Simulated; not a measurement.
# Al3Au: which structure is lowest, part 2 of 4

2 trial structures of Al3Au are relaxed, then compared.

DFT PBE, scalar-relativistic, plane waves, PAW. Earlier steps stand in the parts before.

## 6. Random kick, then relaxation (candidate A)

Atoms are moved at random (σ = 0.1 Å a coordinate) and the cell is strained at random by about 1.5 %.

The input, input.yaml:

```yaml
crystal:
  lattice:
    - [-0.0271795991, 3.2991628524, 3.3377278183]
    - [3.2030167677, 3.2688743496, 0.0031089037]
    - [-3.1782806287, 6.5099036566, -3.222126171]
  atoms:
    - { symbol: Al, position: [0.7487908499, 0.7699051631, 0.7655946544] }
    - { symbol: Al, position: [0.2501010966, 0.2603462132, 0.2430883362] }
    - { symbol: Al, position: [0.3445942853, 0.3726591229, 0.885302229] }
    - { symbol: Al, position: [0.8790931256, 0.8611830498, 0.3647214445] }
    - { symbol: Al, position: [0.136913308, 0.0969936079, 0.6308386392] }
    - { symbol: Al, position: [0.6456623649, 0.6440627002, 0.1040189294] }
    - { symbol: Au, position: [0.5073980062, 0.5110707208, 0.5053000079] }
    - { symbol: Au, position: [-0.0125530366, -0.0162205778, 0.0011357593] }
basis:
  ecutwfc: 420
kpoints:
  mp_grid: { grid: [6, 6, 6] }
hamiltonian:
  xc: pbe
scf:
  occupations: { method: gaussian, width: 0.1 }
output:
  forces: true
  stress: true
  eigenvalues: true
relax:
  adjacent_minimum: "off"
  f_tol: 0.015
  max_steps: 120
  cell: { stress_tol: 0.15 }
```

The run is started by

```
> dft run input.yaml --threads 1 --pin off --max-ram 2560MiB --backend cpu --events-out ev --progress --plain --runs-dir out
```

What it wrote:

```text
Warning: RAYON_NUM_THREADS=1 ignored (pool sized by the plan → 1); use --threads N
Engine: dft, aarch64-unknown-linux-gnu
Pseudopotentials: kind: paw
Pseudopotential: Al, paw, valence charge 3, recommended cutoff 420 eV (normal), Al.paw
Pseudopotential: Au, paw, valence charge 19, recommended cutoff 420 eV (normal), Au.paw
Functional definition: PBE
  parameter kappa = 0.804
  parameter beta = 0.06672455060314922
  exchange = pbe_x(kappa = kappa, mu = beta*pi^2/3)
  correlation = pbe_c(beta = beta)
Crystal: 8 atoms, lattice volume = 138.576 Å³
Basis set: ecut = 420 eV, 2715 PW (Γ), exchange–correlation on 64×64×108 points (8 copies of the dense FFT grid, shifted against one another)
Bands: 36, of which v1, the nominal top of the filled ones, is band 28 counted from 1 (27 counted from 0)
Symmetry: 1 space group operations
Space group: P1 (ITA 1), of the structure as read, at distance tolerance 5.2e-5 Å
k-points: 112 of 216 (time reversal used)
Non-local potential: Al, projectors of the file, l = 0: 2, l = 1: 2, l = 2: 1
Non-local potential: Au, projectors of the file, l = 0: 3, l = 1: 2, l = 2: 2, l = 3: 1
PAW form: soft (Blöchl's): semilocal exchange-correlation on the pseudo side does not see the compensation charge
PAW one-centre angular grid: Al, 110 points (default); XC on 64 Gauss nodes
PAW one-centre angular grid: Au, 590 points (default); XC on 64 Gauss nodes
Initial density: superposition of atomic densities (neutral atoms: chi_scale 0, normalization atom), corrected by the library's trained network
Initial wavefunctions: pseudopotential atomic-orbital guess
Functional: x = pbe(κ = 0.804, μ = 0.2195149727645171), c = pbe(β = 0.06672455060314922)
SCF iter   1: F=—  HF=-29523.329900 eV  |F-HF|=—  |Δ(HF+E_count)|=         —  Δρ=2.68e-3  dr2=1.61e-2  ethr=1.77e-3  ⟨swp⟩=8.0  Hψ=18272  notcnv=0  defer=2
preconditioner: auto → Kerker (q_TF=auto, 2.346 Å⁻¹)  [metal: Δε(μ)=0.011 eV  Ē_g=7.139 eV  σ=0.100 eV  W_gap=0.06  n_scr=28 (ndim 8)  ℏωp=19.9 eV  f_vac=0.000  D(μ)=3.34/eV (n_scr^D=22)]
SCF iter   2: F=—  HF=-29523.330248 eV  |F-HF|=—  |Δ(HF+E_count)|=   3.48e-4  Δρ=1.37e-3  dr2=3.24e-3  ethr=2.87e-5  ⟨swp⟩=2.2  Hψ=6229  notcnv=0  defer=2
SCF iter   3: F=—  HF=-29523.330110 eV  |F-HF|=—  |Δ(HF+E_count)|=   1.38e-4  Δρ=6.70e-4  dr2=8.50e-4  ethr=5.79e-6  ⟨swp⟩=1.0  Hψ=3824  notcnv=0  defer=2
SCF iter   4: F=—  HF=-29523.329996 eV  |F-HF|=—  |Δ(HF+E_count)|=   1.14e-4  Δρ=8.29e-5  dr2=8.06e-6  ethr=1.52e-6  ⟨swp⟩=2.6  Hψ=6107  notcnv=0  defer=2
SCF iter   5: F=—  HF=-29523.329986 eV  |F-HF|=—  |Δ(HF+E_count)|=   1.02e-5  Δρ=1.94e-5  dr2=6.41e-7  ethr=1.44e-8  ⟨swp⟩=2.0  Hψ=6927  notcnv=0  defer=2
SCF iter   6: F=—  HF=-29523.329985 eV  |F-HF|=—  |Δ(HF+E_count)|=   1.30e-7  Δρ=8.64e-6  dr2=1.41e-7  ethr=1.79e-10  ⟨swp⟩=9.7  Hψ=18541  notcnv=0
SCF iter   7: F=-29523.329985 eV  HF=-29523.329985 eV  |F-HF|=1.44e-9  |Δ(HF+E_count)|=   3.02e-8  Δρ=1.49e-6  dr2=3.63e-9  ethr=1.79e-10  ⟨swp⟩=4.0  Hψ=12399  notcnv=0
SCF 1 converged in 7 iterations: F = -29523.329985 eV  dr2 = 3.63e-9
relax step   1: F+E_penalty+E_count = -29523.32998544 eV  Δ(F+E_penalty+E_count) = +0.000e0 eV  max|allowed force component| = 1.194e0 eV/Å  Δτ_max = 0.0000 Å  P = +1.301 GPa  Ω = 138.576 Å³  (7 SCF iters, dr2 threshold 1.00e-7 eV, accepted)
Crystal: 8 atoms, lattice volume = 133.262 Å³
Basis set: ecut = 420 eV, 2603 PW (Γ), exchange–correlation on 64×64×108 points (8 copies of the dense FFT grid, shifted against one another)
Initial density: handed on by an earlier stage of this run
Initial wavefunctions: those handed on with the density
iter 1 solved again at ethr=1.44e-3 eV; its pass at ethr=3.10e-3 eV (dr2=8.09e-1 eV) is discarded
SCF iter   1: F=—  HF=-29523.785427 eV  |F-HF|=—  |Δ(HF+E_count)|=         —  Δρ=1.24e-2  dr2=8.20e-1  ethr=1.44e-3  ⟨swp⟩=1.0  Hψ=24878  notcnv=0
preconditioner: auto → Kerker (q_TF=auto, 2.361 Å⁻¹)  [metal: Δε(μ)=0.012 eV  Ē_g=7.230 eV  σ=0.100 eV  W_gap=0.07  n_scr=28 (ndim 8)  ℏωp=20.3 eV  f_vac=0.000  D(μ)=3.45/eV (n_scr^D=28)]
SCF iter   2: F=—  HF=-29523.686639 eV  |F-HF|=—  |Δ(HF+E_count)|=   9.88e-2  Δρ=6.89e-3  dr2=2.82e-1  ethr=1.44e-3  ⟨swp⟩=1.0  Hψ=4033  notcnv=0
SCF iter   3: F=—  HF=-29523.639036 eV  |F-HF|=—  |Δ(HF+E_count)|=   4.76e-2  Δρ=1.91e-3  dr2=1.33e-2  ethr=5.04e-4  ⟨swp⟩=2.0  Hψ=5258  notcnv=0  defer=2
SCF iter   4: F=—  HF=-29523.636975 eV  |F-HF|=—  |Δ(HF+E_count)|=   2.06e-3  Δρ=5.35e-4  dr2=5.73e-4  ethr=2.37e-5  ⟨swp⟩=2.4  Hψ=6515  notcnv=0  defer=2
SCF iter   5: F=—  HF=-29523.636882 eV  |F-HF|=—  |Δ(HF+E_count)|=   9.30e-5  Δρ=1.20e-4  dr2=2.29e-5  ethr=1.02e-6  ⟨swp⟩=2.2  Hψ=5833  notcnv=0  defer=2
SCF iter   6: F=—  HF=-29523.636878 eV  |F-HF|=—  |Δ(HF+E_count)|=   4.07e-6  Δρ=2.84e-5  dr2=1.74e-6  ethr=4.09e-8  ⟨swp⟩=2.3  Hψ=6466  notcnv=0  defer=2
SCF iter   7: F=-29523.636877 eV  HF=-29523.636877 eV  |F-HF|=2.07e-7  |Δ(HF+E_count)|=   2.67e-7  Δρ=1.26e-5  dr2=2.50e-7  ethr=1.43e-9  ⟨swp⟩=8.5  Hψ=17686  notcnv=0
SCF 2 converged in 7 iterations: F = -29523.636877 eV  dr2 = 2.50e-7
relax step   2: F+E_penalty+E_count = -29523.63687707 eV  Δ(F+E_penalty+E_count) = -3.069e-1 eV  max|allowed force component| = 3.362e-1 eV/Å  Δτ_max = 0.1887 Å  P = +3.464 GPa  Ω = 133.262 Å³  energy of the carried Pulay correction = +1.832e-3 eV  (7 SCF iters, dr2 threshold 8.00e-7 eV, accepted)
Crystal: 8 atoms, lattice volume = 138.496 Å³
Basis set: ecut = 420 eV, 2703 PW (Γ), exchange–correlation on 64×64×108 points (8 copies of the dense FFT grid, shifted against one another)
iter 1 solved again at ethr=4.20e-4 eV; its pass at ethr=3.10e-3 eV (dr2=2.35e-1 eV) is discarded
SCF iter   1: F=—  HF=-29523.844102 eV  |F-HF|=—  |Δ(HF+E_count)|=         —  Δρ=9.18e-3  dr2=2.38e-1  ethr=4.20e-4  ⟨swp⟩=1.1  Hψ=24230  notcnv=0
preconditioner: auto → Kerker (q_TF=auto, 2.346 Å⁻¹)  [metal: Δε(μ)=0.003 eV  Ē_g=7.181 eV  σ=0.100 eV  W_gap=0.02  n_scr=28 (ndim 8)  ℏωp=20.0 eV  f_vac=0.000  D(μ)=3.64/eV (n_scr^D=28)]
SCF iter   2: F=—  HF=-29523.802858 eV  |F-HF|=—  |Δ(HF+E_count)|=   4.12e-2  Δρ=4.54e-3  dr2=5.98e-2  ethr=4.20e-4  ⟨swp⟩=1.2  Hψ=4425  notcnv=0
SCF iter   3: F=—  HF=-29523.791675 eV  |F-HF|=—  |Δ(HF+E_count)|=   1.12e-2  Δρ=1.22e-3  dr2=4.96e-3  ethr=1.07e-4  ⟨swp⟩=2.4  Hψ=6026  notcnv=0
SCF iter   4: F=—  HF=-29523.790729 eV  |F-HF|=—  |Δ(HF+E_count)|=   9.47e-4  Δρ=3.00e-4  dr2=1.91e-4  ethr=8.86e-6  ⟨swp⟩=2.3  Hψ=5204  notcnv=0
SCF iter   5: F=—  HF=-29523.790725 eV  |F-HF|=—  |Δ(HF+E_count)|=   3.53e-6  Δρ=6.89e-5  dr2=6.16e-6  ethr=3.41e-7  ⟨swp⟩=2.7  Hψ=6124  notcnv=0
SCF iter   6: F=-29523.790724 eV  HF=-29523.790724 eV  |F-HF|=5.43e-7  |Δ(HF+E_count)|=   6.55e-7  Δρ=2.01e-5  dr2=6.80e-7  ethr=1.43e-9  ⟨swp⟩=7.7  Hψ=18134  notcnv=0
SCF 3 converged in 6 iterations: F = -29523.790724 eV  dr2 = 6.80e-7
relax step   3: F+E_penalty+E_count = -29523.79072390 eV  Δ(F+E_penalty+E_count) = -1.538e-1 eV  max|allowed force component| = 3.439e-2 eV/Å  Δτ_max = 0.0911 Å  P = -0.231 GPa  Ω = 138.496 Å³  energy of the carried Pulay correction = +2.703e-5 eV  (6 SCF iters, dr2 threshold 8.00e-7 eV, accepted)
[... 11 lines left out ...]
relax step   4: F+E_penalty+E_count = -29523.98499555 eV  Δ(F+E_penalty+E_count) = -1.943e-1 eV  max|allowed force component| = 2.195e-1 eV/Å  Δτ_max = 0.0773 Å  P = -1.534 GPa  Ω = 140.194 Å³  energy of the carried Pulay correction = -5.438e-4 eV  (6 SCF iters, dr2 threshold 8.00e-7 eV, accepted)
[... 11 lines left out ...]
relax step   5: F+E_penalty+E_count = -29524.19630662 eV  Δ(F+E_penalty+E_count) = -2.113e-1 eV  max|allowed force component| = 2.688e-1 eV/Å  Δτ_max = 0.0502 Å  P = -1.963 GPa  Ω = 140.004 Å³  energy of the carried Pulay correction = -4.804e-4 eV  (6 SCF iters, dr2 threshold 8.00e-7 eV, accepted)
[... 11 lines left out ...]
relax step   6: F+E_penalty+E_count = -29524.33990889 eV  Δ(F+E_penalty+E_count) = -1.436e-1 eV  max|allowed force component| = 3.494e-1 eV/Å  Δτ_max = 0.0304 Å  P = -1.672 GPa  Ω = 139.100 Å³  energy of the carried Pulay correction = -1.768e-4 eV  (6 SCF iters, dr2 threshold 8.00e-7 eV, accepted)
[... 12 lines left out ...]
relax step   7: F+E_penalty+E_count = -29524.48919437 eV  Δ(F+E_penalty+E_count) = -1.493e-1 eV  max|allowed force component| = 2.941e-1 eV/Å  Δτ_max = 0.1243 Å  P = -0.021 GPa  Ω = 134.660 Å³  energy of the carried Pulay correction = +1.344e-3 eV  (7 SCF iters, dr2 threshold 8.00e-7 eV, accepted)
[... 11 lines left out ...]
relax step   8: F+E_penalty+E_count = -29524.51863940 eV  Δ(F+E_penalty+E_count) = -2.945e-2 eV  max|allowed force component| = 4.188e-2 eV/Å  Δτ_max = 0.1227 Å  P = -0.139 GPa  Ω = 134.755 Å³  energy of the carried Pulay correction = +1.311e-3 eV  (6 SCF iters, dr2 threshold 8.00e-7 eV, accepted)
[... 10 lines left out ...]
relax step   9: F+E_penalty+E_count = -29524.52592575 eV  Δ(F+E_penalty+E_count) = -7.286e-3 eV  max|allowed force component| = 1.644e-2 eV/Å  Δτ_max = 0.0225 Å  P = -0.090 GPa  Ω = 134.646 Å³  energy of the carried Pulay correction = +1.348e-3 eV  (5 SCF iters, dr2 threshold 8.00e-7 eV, accepted)
Crystal: 8 atoms, lattice volume = 134.829 Å³
iter 1 solved again at ethr=4.92e-5 eV; its pass at ethr=3.10e-3 eV (dr2=2.75e-2 eV) is discarded
SCF iter   1: F=—  HF=-29524.557441 eV  |F-HF|=—  |Δ(HF+E_count)|=         —  Δρ=4.86e-3  dr2=2.68e-2  ethr=4.92e-5  ⟨swp⟩=1.5  Hψ=23332  notcnv=0
preconditioner: auto → Kerker (q_TF=auto, 2.357 Å⁻¹)  [metal: Δε(μ)=0.022 eV  Ē_g=7.435 eV  σ=0.100 eV  W_gap=0.12  n_scr=28 (ndim 8)  ℏωp=20.2 eV  f_vac=0.000  D(μ)=2.51/eV (n_scr^D=16)]
SCF iter   2: F=—  HF=-29524.553097 eV  |F-HF|=—  |Δ(HF+E_count)|=   4.34e-3  Δρ=2.79e-3  dr2=9.39e-3  ethr=4.78e-5  ⟨swp⟩=1.0  Hψ=4032  notcnv=0
SCF iter   3: F=—  HF=-29524.551208 eV  |F-HF|=—  |Δ(HF+E_count)|=   1.89e-3  Δρ=3.91e-4  dr2=2.20e-4  ethr=1.68e-5  ⟨swp⟩=2.3  Hψ=5957  notcnv=0
SCF iter   4: F=—  HF=-29524.551101 eV  |F-HF|=—  |Δ(HF+E_count)|=   1.07e-4  Δρ=1.42e-4  dr2=3.29e-5  ethr=3.92e-7  ⟨swp⟩=2.7  Hψ=7391  notcnv=0
SCF iter   5: F=—  HF=-29524.551093 eV  |F-HF|=—  |Δ(HF+E_count)|=   7.51e-6  Δρ=2.83e-5  dr2=1.04e-6  ethr=5.87e-8  ⟨swp⟩=2.2  Hψ=6264  notcnv=0
SCF iter   6: F=-29524.551093 eV  HF=-29524.551093 eV  |F-HF|=4.12e-8  |Δ(HF+E_count)|=   1.62e-7  Δρ=6.60e-6  dr2=7.41e-8  ethr=1.43e-9  ⟨swp⟩=6.1  Hψ=16928  notcnv=0
SCF 10 converged in 6 iterations: F = -29524.551093 eV  dr2 = 7.41e-8
relax step  10: F+E_penalty+E_count = -29524.55109291 eV  Δ(F+E_penalty+E_count) = -2.517e-2 eV  max|allowed force component| = 1.296e-1 eV/Å  Δτ_max = 0.0677 Å  P = +0.439 GPa  Ω = 134.829 Å³  energy of the carried Pulay correction = +1.285e-3 eV  (6 SCF iters, dr2 threshold 8.00e-7 eV, accepted)
Crystal: 8 atoms, lattice volume = 135.919 Å³
Basis set: ecut = 420 eV, 2657 PW (Γ), exchange–correlation on 64×64×108 points (8 copies of the dense FFT grid, shifted against one another)
```

Run time: 20 min. Hardware: 1 thread of Arm Neoverse N1, shared host.

Time ran out before the run ended; nothing from it is used below.

## 7. Candidate B: Ni3Sn (D0_19) type (P6_3/mmc, No. 194)

Symmetry: P6_3/mmc, No. 194, hexagonal system. The conventional cell has a = 5.780 Å, b = 5.780 Å, c = 4.639 Å, α = 90.00°, β = 90.00°, γ = 120.00°. Al (site symmetry mm2) has 4 Au at 2.86 to 2.89 Å and 8 Al at 2.86 to 2.90 Å as nearest neighbours. Around Au (site symmetry -6m2) lie 12 Al at 2.86 to 2.89 Å.

```
CELL_PARAMETERS angstrom
5.77971 0.00000 0.00000
-2.88985 5.00538 0.00000
0.00000 0.00000 4.63911
ATOMIC_POSITIONS crystal
Al 0.83300 0.66600 0.25000
Al 0.16700 0.83300 0.75000
Al 0.33400 0.16700 0.25000
Al 0.16700 0.33400 0.75000
Al 0.83300 0.16700 0.25000
Al 0.66600 0.83300 0.75000
Au 0.33333 0.66667 0.25000
Au 0.66667 0.33333 0.75000
```

## 8. Probe: one point at the start (candidate B)

The input, input.yaml:

```yaml
crystal:
  lattice:
    - [5.7797097469, 0.0, 0.0]
    - [-2.8898548734, 5.0053754673, 0.0]
    - [0.0, 0.0, 4.6391088367]
  atoms:
    - { symbol: Al, position: [0.833, 0.666, 0.25] }
    - { symbol: Al, position: [0.167, 0.833, 0.75] }
    - { symbol: Al, position: [0.334, 0.167, 0.25] }
    - { symbol: Al, position: [0.167, 0.334, 0.75] }
    - { symbol: Al, position: [0.833, 0.167, 0.25] }
    - { symbol: Al, position: [0.666, 0.833, 0.75] }
    - { symbol: Au, position: [0.3333333333, 0.6666666667, 0.25] }
    - { symbol: Au, position: [0.6666666667, 0.3333333333, 0.75] }
basis:
  ecutwfc: 420
kpoints:
  mp_grid: { grid: [6, 6, 4] }
hamiltonian:
  xc: pbe
scf:
  occupations: { method: gaussian, width: 0.1 }
  lower_state_search: "off"
output:
  forces: true
  stress: true
  eigenvalues: true
```

The run is started by

```
> dft run input.yaml --threads 1 --pin off --max-ram 2560MiB --backend cpu --events-out ev --progress --plain --runs-dir out
```

What it wrote (excerpt; [...] marks lines left out):

```text
Warning: RAYON_NUM_THREADS=1 ignored (pool sized by the plan → 1); use --threads N
[...]
Pseudopotentials: kind: paw
Pseudopotential: Al, paw, valence charge 3, recommended cutoff 420 eV (normal), Al.paw
Pseudopotential: Au, paw, valence charge 19, recommended cutoff 420 eV (normal), Au.paw
Functional definition: PBE
[...]
Crystal: 8 atoms, lattice volume = 134.208 Å³
[...]
  atom   5  Al     0.12154869    -0.07017617     0.00000000
  atom   6  Al     0.12154869     0.07017617     0.00000000
  atom   7  Au    -0.00000000     0.00000000     0.00000000
  atom   8  Au     0.00000000     0.00000000     0.00000000
[...]
--- Stress (GPa, compression-positive) ---
        0.697804       0.000000       0.000000
       -0.000000       0.697804       0.000000
        0.000000       0.000000       0.441922
  P = ⅓ Tr σ = 0.6125 GPa (6.125 kbar)
--- Band table (eV; the first three rows and the last of 21) ---
[...]
```

It took 11 s on 1 thread of Arm Neoverse N1, shared host; peak memory 0.39 GiB.

From the probe: pressure 0.6 GPa, largest force 0.14 eV/Å, gap on this mesh none (metal). The gap decides the next run's mesh: 6×6×8 points.

(Continued in part 3 of 4.)
